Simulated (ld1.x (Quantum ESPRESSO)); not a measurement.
# A TM potential for caesium, from input to tests

Task: generate the file, and judge it by its errors in other configurations, its logarithmic derivatives, its ghosts and its cutoff.

The numbers are computed with ld1.x (Quantum ESPRESSO) 7.5 (PBEsol, scalar-relativistic, spin-unpolarised reference atom).

### Step 1. The atom and the settings

Typed settings, in words:

```json
{"element": "caesium (Cs, Z = 55)", "type": "norm-conserving Troullier–Martins (Kleinman–Bylander form)", "frozen core": "[Xe]", "valence charge": "1", "reference configuration": "5d0 6s1 6p0", "partial waves": "6s (bound): rc 3.50 bohr; 5d (bound, empty): rc 4.20 bohr; 6p (bound, empty): rc 4.05 bohr", "local potential": "the p channel", "core correction": "not asked for"}
```

The outer shells as boxes (Hund's rule for the drawing; the calculation is spin-unpolarised):

```
[Xe] core
5d [  ][  ][  ][  ][  ]
6s [↑ ]
6p [  ][  ][  ]
```

An earlier all-electron run gives the scale for the radii.

All-electron outer shells of the reference configuration (PBEsol, scalar-relativistic, ld1.x):

| shell | level (eV) | outermost node (bohr) | outermost maximum (bohr) |
| --- | --- | --- | --- |
| 5s | -26.79 | 0.82 | 1.54 |
| 5p | -13.55 | 0.89 | 1.79 |
| 6s | -2.08 | 2.11 | 4.80 |
| 6p | -0.73 | 2.61 | 6.64 |
| 5d | -0.38 | 1.06 | 3.42 |

### Step 2. Generating the potential

Input file Cs.in:

```
 &input
   title='Cs', zed=55., rel=1, dft='PBESOL', iswitch=3,
   config='[Xe] 5d0 6s1 6p0',
   nld=3, rlderiv=4.55, eminld=-2.0, emaxld=5.0, deld=0.02
 /
 &inputp
   pseudotype=2, tm=.true., lloc=1,
   nlcc=.false.,
   file_pseudopw='Cs.UPF', file_wfcaegen='ae.wfc', file_wfcncgen='nc.wfc', file_beta='beta', file_chi='chi'
 /
3
6S  1  0   1.00   0.00  3.50  3.50  0.0
5D  3  2   0.00   0.00  4.20  4.20  0.0
6P  2  1   0.00   0.00  4.05  4.05  0.0
 &test
   configts(1)='5d0 6s1 6p0'
 /
```

Run with:

```bash
$ ld1.x < Cs.in > Cs.out
```

What the program wrote to Cs.out (without the banner and most projector matrices):

```text
     Program LD1 v.7.5
     --------------------------- All-electron run ----------------------------

     Cs
     scalar relativistic calculation

     atomic number is 55.00
     dft =PBESOL   lsd =0 sic =0 latt =0  beta=0.20 tr2=1.0E-14
     Exchange-correlation= PBESOL
                           (   1   4  10   8   0   0   0)
     mesh =1251 r(mesh) = 101.25750 a.u. xmin = -7.00 dx = 0.01250
     1 Ry =  13.60569312 eV, c = 137.03599908

     n l     nl                  e(Ry)          e(Ha)          e(eV)
     1 0     1S 1( 2.00)     -2630.0025     -1315.0013    -35783.0072
     2 0     2S 1( 2.00)      -412.5654      -206.2827     -5613.2377
     2 1     2P 1( 6.00)      -370.1423      -185.0711     -5036.0419
     3 0     3S 1( 2.00)       -85.7545       -42.8773     -1166.7495
     3 1     3P 1( 6.00)       -72.1047       -36.0523      -981.0342
     4 0     4S 1( 2.00)       -16.1708        -8.0854      -220.0153
     4 1     4P 1( 6.00)       -11.8056        -5.9028      -160.6236
     3 2     3D 1(10.00)       -52.0581       -26.0291      -708.2868
     5 0     5S 1( 2.00)        -1.9689        -0.9844       -26.7881
     5 1     5P 1( 6.00)        -0.9956        -0.4978       -13.5452
     4 2     4D 1(10.00)        -5.4537        -2.7268       -74.2012
     5 2     5D 1( 0.00)        -0.0276        -0.0138        -0.3756
     6 0     6S 1( 1.00)        -0.1531        -0.0766        -2.0834
     6 1     6P 1( 0.00)        -0.0534        -0.0267        -0.7267

     final scf error:  6.1E-15 reached in  28 iterations

     Etot =  -15567.613527 Ry,   -7783.806764 Ha, -211808.172310 eV

     Ekin =   16401.525549 Ry,    8200.762775 Ha,  223154.123370 eV
     Encl =  -37679.645765 Ry,  -18839.822882 Ha, -512657.697259 eV
     Eh   =    6088.192687 Ry,    3044.096343 Ha,   82834.081369 eV
     Exc  =    -377.685998 Ry,    -188.842999 Ha,   -5138.679789 eV

     normalization and overlap integrals

     s(1S/1S) =  1.000000  <r> =   0.0261  <r2> =    0.0009  r(max) =   0.0169
     s(2S/2S) =  1.000000  <r> =   0.1122  <r2> =    0.0148  r(max) =   0.0947
     s(2P/2P) =  1.000000  <r> =   0.0982  <r2> =    0.0118  r(max) =   0.0765
     s(3S/3S) =  1.000000  <r> =   0.2992  <r2> =    0.1023  r(max) =   0.2739
     s(3P/3P) =  1.000000  <r> =   0.2971  <r2> =    0.1024  r(max) =   0.2672
     s(4S/4S) =  1.000000  <r> =   0.6949  <r2> =    0.5451  r(max) =   0.6409
     s(4P/4P) =  1.000000  <r> =   0.7397  <r2> =    0.6227  r(max) =   0.6738
     s(3D/3D) =  1.000000  <r> =   0.2736  <r2> =    0.0885  r(max) =   0.2215
     s(5S/5S) =  1.000000  <r> =   1.7396  <r2> =    3.4132  r(max) =   1.5375
     s(5P/5P) =  1.000000  <r> =   2.0855  <r2> =    4.9694  r(max) =   1.7863
     s(4D/4D) =  1.000000  <r> =   0.8370  <r2> =    0.8161  r(max) =   0.7172
     s(5D/5D) =  1.000000  <r> =   6.1365  <r2> =   49.0431  r(max) =   3.4218
     s(6S/6S) =  1.000000  <r> =   5.6799  <r2> =   36.7737  r(max) =   4.7954
     s(6P/6P) =  1.000000  <r> =   8.0148  <r2> =   73.6561  r(max) =   6.6370

     ------------------------ End of All-electron run ------------------------

     --------------------- Generating NC pseudopotential ---------------------

      Generating local pot.: lloc=1, matching radius rcloc =   4.0500

      Wfc   6S  rcut= 3.465  Using Troullier-Martins method

      Wfc   5D  rcut= 4.232  Using Troullier-Martins method

     ------------------- End of pseudopotential generation -------------------

     [... the all-electron block is printed once more ...]


     Computing logarithmic derivative in   4.53324
     Message from routine run_pseudo:
     Warning: convergence not achieved
     Computing logarithmic derivative in   4.53324
     Computing the partial wave expansion
     R is outside the sphere for l=    0 j= 0.00
       no projector for channel:   1
     R is outside the sphere for l=    2 j= 0.00

     ---------------------- Testing the pseudopotential ----------------------

     Cs
     scalar relativistic calculation

     atomic number is 55.00   valence charge is  1.00
     dft =PBESOL   lsd =0 sic =0 latt =0  beta=0.20 tr2=1.0E-14
     mesh =1251 r(mesh) = 101.25750 xmin = -7.00 dx = 0.01250

     n l     nl             e AE (Ry)        e PS (Ry)    De AE-PS (Ry)
     3 2     5D   1( 0.00)       -0.02761       -0.02761       -0.00000
     1 0     6S   1( 1.00)       -0.15313       -0.15313       -0.00000
     2 1     6P   1( 0.00)       -0.05341       -0.05345        0.00003

     eps = 1.3E-10  iter =201

     Etot =  -15567.613527 Ry,   -7783.806764 Ha, -211808.172310 eV
     Etotps =    -0.266950 Ry,      -0.133475 Ha,      -3.632040 eV

     Ekin =       0.084143 Ry,       0.042072 Ha,       1.144826 eV
     Encl =      -0.288287 Ry,      -0.144143 Ha,      -3.922341 eV
     Ehrt =       0.158710 Ry,       0.079355 Ha,       2.159366 eV
     Ecxc =      -0.150863 Ry,      -0.075431 Ha,      -2.052595 eV
     Epseu=      -0.070654 Ry,      -0.035327 Ha,      -0.961297 eV

     ---------------------- End of pseudopotential test ----------------------
```

It took 2.5 s on 1 thread of Neoverse-V1, shared host. (Generation and the later configuration tests together.)

Partial waves on a coarse radial grid (AE all-electron, PS pseudo):

```
r (bohr)    6s AE   6s PS
   0.210  -0.0819  0.0219
   0.420   0.0766  0.0429
   0.630   0.1043  0.0619
   0.840  -0.0231  0.0782
   1.050  -0.1430  0.0917
   1.260  -0.1994  0.1026
   1.470  -0.1956  0.1119
   1.680  -0.1502  0.1213
   1.890  -0.0812  0.1326
   2.100  -0.0026  0.1481
   2.310   0.0765  0.1697
   2.520   0.1507  0.1990
   2.730   0.2170  0.2363
   2.940   0.2742  0.2792
   3.150   0.3223  0.3228
   3.360   0.3617  0.3617
   3.570   0.3931  0.3931
   3.780   0.4176  0.4176
   3.990   0.4360  0.4360
   4.200   0.4491  0.4491
   4.410   0.4578  0.4578
   4.620   0.4627  0.4627
   4.830   0.4641  0.4641
   5.040   0.4626  0.4626
   5.250   0.4583  0.4583
   5.460   0.4517  0.4517
```

### Step 3. Transferability test

Input file Cs.test.in:

```
 &input
   title='Cs', zed=55., rel=1, dft='PBESOL', iswitch=2,
   config='[Xe] 5d0 6s1 6p0'
 /
 &test
   file_pseudo='Cs.UPF', nconf=5,
   configts(1)='5d0 6s1 6p0',
   configts(2)='5d0 6s0.5 6p0',
   configts(3)='5d0 6s0 6p1',
   configts(4)='5d1 6s0 6p0',
   configts(5)='5d0.5 6s0.5 6p0'
 /
```

Run with:

```bash
$ ld1.x < Cs.test.in > Cs.test.out
```

Cs.test.out, the pseudopotential blocks, each with the warnings that came before it:

```text
     Warning: convergence not achieved
     ---------------------- Testing the pseudopotential ----------------------

     Cs
     scalar relativistic calculation

     atomic number is 55.00   valence charge is  1.00
     dft =PBESOL   lsd =0 sic =0 latt =0  beta=0.20 tr2=1.0E-14
     mesh =1251 r(mesh) = 101.25750 xmin = -7.00 dx = 0.01250

     n l     nl             e AE (Ry)        e PS (Ry)    De AE-PS (Ry)
     3 2     5D   1( 0.00)       -0.02761       -0.02761       -0.00000
     1 0     6S   1( 1.00)       -0.15313       -0.15313       -0.00000
     2 1     6P   1( 0.00)       -0.05341       -0.05345        0.00003

     eps = 5.4E-12  iter =201

     Etot =  -15567.613527 Ry,   -7783.806764 Ha, -211808.172310 eV
     Etotps =    -0.266950 Ry,      -0.133475 Ha,      -3.632040 eV

     Ekin =       0.084143 Ry,       0.042072 Ha,       1.144826 eV
     Encl =      -0.288287 Ry,      -0.144143 Ha,      -3.922341 eV
     Ehrt =       0.158710 Ry,       0.079355 Ha,       2.159366 eV
     Ecxc =      -0.150863 Ry,      -0.075431 Ha,      -2.052595 eV
     Epseu=      -0.070654 Ry,      -0.035327 Ha,      -0.961297 eV

     ---------------------- End of pseudopotential test ----------------------

     Warning: convergence not achieved
     ---------------------- Testing the pseudopotential ----------------------

     Cs
     [...]
     n l     nl             e AE (Ry)        e PS (Ry)    De AE-PS (Ry)
     3 2     5D   1( 0.00)       -0.16106       -0.15209       -0.00897  !
     1 0     6S   1( 0.50)       -0.27669       -0.27401       -0.00268
     2 1     6P   1( 0.00)       -0.15218       -0.15424        0.00206

     eps = 5.7E-11  iter =201

     Etot =  -15567.506433 Ry,   -7783.753216 Ha, -211806.715214 eV
     Etotps =    -0.160067 Ry,      -0.080033 Ha,      -2.177821 eV
     dEtot_ae =       0.107095 Ry
     dEtot_ps =       0.106883 Ry,   Delta E=       0.000211 Ry

     [...]
     ---------------------- End of pseudopotential test ----------------------

     ---------------------- Testing the pseudopotential ----------------------

     Cs
     [...]
     n l     nl             e AE (Ry)        e PS (Ry)    De AE-PS (Ry)
     3 2     5D   1( 0.00)       -0.07929       -0.05749       -0.02179  !
     1 0     6S   1( 0.00)       -0.19454       -0.17993       -0.01461  !
     2 1     6P   1( 1.00)       -0.09398       -0.09214       -0.00185

     eps = 3.3E-15  iter = 25

     Etot =  -15567.514152 Ry,   -7783.757076 Ha, -211806.820239 eV
     Etotps =    -0.171833 Ry,      -0.085916 Ha,      -2.337906 eV
     dEtot_ae =       0.099375 Ry
     dEtot_ps =       0.095117 Ry,   Delta E=       0.004258 Ry

     [...]
     ---------------------- End of pseudopotential test ----------------------

     ---------------------- Testing the pseudopotential ----------------------

     Cs
     [...]
     n l     nl             e AE (Ry)        e PS (Ry)    De AE-PS (Ry)
     3 2     5D   1( 1.00)       -0.04218       -0.03956       -0.00262
     1 0     6S   1( 0.00)       -0.16024       -0.14750       -0.01274  !
     2 1     6P   1( 0.00)       -0.06963       -0.02089       -0.04874  !

     eps = 1.7E-15  iter = 18

     Etot =  -15567.491366 Ry,   -7783.745683 Ha, -211806.510221 eV
     Etotps =    -0.150846 Ry,      -0.075423 Ha,      -2.052359 eV
     dEtot_ae =       0.122161 Ry
     dEtot_ps =       0.116104 Ry,   Delta E=       0.006057 Ry

     [...]
     ---------------------- End of pseudopotential test ----------------------

     Warning: convergence not achieved
     ---------------------- Testing the pseudopotential ----------------------

     Cs
     [...]
     n l     nl             e AE (Ry)        e PS (Ry)    De AE-PS (Ry)
     3 2     5D   1( 0.50)       -0.03331       -0.03589        0.00257
     1 0     6S   1( 0.50)       -0.15583       -0.15222       -0.00361
     2 1     6P   1( 0.00)       -0.06038       -0.05620       -0.00418

     eps = 4.8E-11  iter =201

     Etot =  -15567.551536 Ry,   -7783.775768 Ha, -211807.328876 eV
     Etotps =    -0.207191 Ry,      -0.103595 Ha,      -2.818976 eV
     dEtot_ae =       0.061991 Ry
     dEtot_ps =       0.059759 Ry,   Delta E=       0.002232 Ry

     [...]
     ---------------------- End of pseudopotential test ----------------------
```

The tests as a table, with energies relative to 5d0 6s1 6p0. A star marks tests that logged a warning.

| valence configuration | charge | ΔE all-electron (eV) | error AE − PS (meV) |
| --- | --- | --- | --- |
| 5d0 6s0.5 6p0 * | +0.5 | 1.457 | +2.9 |
| 5d0 6s0 6p1 | 0 | 1.352 | +58 |
| 5d1 6s0 6p0 | 0 | 1.662 | +82 |
| 5d0.5 6s0.5 6p0 * | 0 | 0.843 | +30 |

### Step 4. Scattering by logarithmic derivatives

Taken from the files of the generation run. The phase is arctan(r·u′/u) with u = r·R, unwrapped, with energies in Ry. A pole is an energy at which the radial function vanishes at the test radius. The pseudo phase is shifted by a multiple of π to meet the all-electron one at the reference energy. Levels narrower than the energy grid can be missing from the poles. The last column is the largest difference on the grid between −1 and +1 Ry.

```tsv
channel	radius (bohr)	reference (Ry)	poles AE	poles PS	window around the reference with phases within 0.05 rad (Ry)	largest difference near zero (rad)
s	4.53	-0.15	-1.97, 0.70, 3.84	0.74, 2.89	-1.9 to 1.9	0.013
p	4.53	-0.05	-0.97, 1.29, 4.59	0.29, 2.12, 4.76	-0.7 to 0.1	2.718
d	4.53	-0.03	0.31, 2.46	0.34, 3.25	below 0.5	0.176
```

Phases (rad) along the scan:

```
E (Ry)    p AE     p PS    d AE    d PS
 -2.00   1.403   -1.733   1.414   1.415
 -1.52   1.368   -1.758   1.390   1.392
 -1.04   0.847   -1.796   1.351   1.354
 -0.56  -1.840   -1.871   1.259   1.265
 -0.08  -2.103   -2.103   0.412   0.416
  0.40  -3.938   -5.155  -1.642  -1.607
  0.88  -4.587   -7.304  -1.982  -1.806
  1.36  -4.726   -7.697  -4.030  -2.228
  1.84  -4.823   -7.811  -4.572  -4.097
  2.32  -4.994   -7.883  -4.690  -4.530
  2.80  -6.463   -7.969  -4.763  -4.648
  3.28  -7.624   -8.323  -4.851  -4.716
  3.76  -7.764  -10.747  -5.114  -4.789
  4.24  -7.824  -10.930  -7.304  -4.988
  4.72  -7.864  -10.991  -7.702  -7.460
```

### Step 5. Plane-wave convergence, by spherical Bessel functions

This step uses the generator's waves and projectors in a separate script. Basis: spherical Bessel functions vanishing at 20 bohr, q² up to the cutoff; potential fixed at the reference.

All-electron valence levels (Ry): 6s -0.1531, 5d -0.0276, 6p -0.0534. The lowest levels of each channel (Ry) by cutoff; the last column sums, over occupied levels, occupation times the distance from the level at 400 Ry. A positive value at high cutoff is not a bound level.

```
cutoff (Ry)     s #1     s #2     d #1     p #1    f #1  Σ f·Δε (mRy)
          6  -3.1297  -0.1523  -0.0245  -0.0518  0.0780           0.8
          8  -3.1422  -0.1526  -0.0270  -0.0525  0.0780           0.5
         10  -3.1603  -0.1528  -0.0272  -0.0526  0.0780           0.3
        400  -3.1988  -0.1531  -0.0272  -0.0528  0.0780           0.0
```

The sum stays within 10 mRy from 6 Ry or less and within 1 mRy from 6 Ry or less. The sum leaves out empty levels, which can need more. Ghost test: ghost state, bound below the all-electron valence or empty levels of the same l: s at -43.5 eV.

### Step 6. Results

| quantity | value |
| --- | --- |
| cutoffs for 10 and 1 mRy, occupied levels | 6 Ry or less and 6 Ry or less |
| bound ghosts | s at -43.52 eV |
| largest test error (AE − PS) | +82 meV, for 5d1 6s0 6p0 |
| largest phase difference near zero energy, channels read | 2.718 rad |

**Reading.** A bound ghost (s) makes it unfit for use: electrons can fall into a state that the atom doesn't have. The worst unpolarised test, 5d1 6s0 6p0, is off by 82 meV on 1.7 eV; by total energies transferability rates as fair. It counts as soft on the atom at that tolerance, with 6 Ry or less needed at the looser tolerance. Near zero energy the largest phase difference among the channels read is 2.72 rad, in the p channel. The pseudo curves have a pole with no partner nearby in the atom's: p at 0.29 Ry. At positive energy that is a spurious or a displaced resonance.
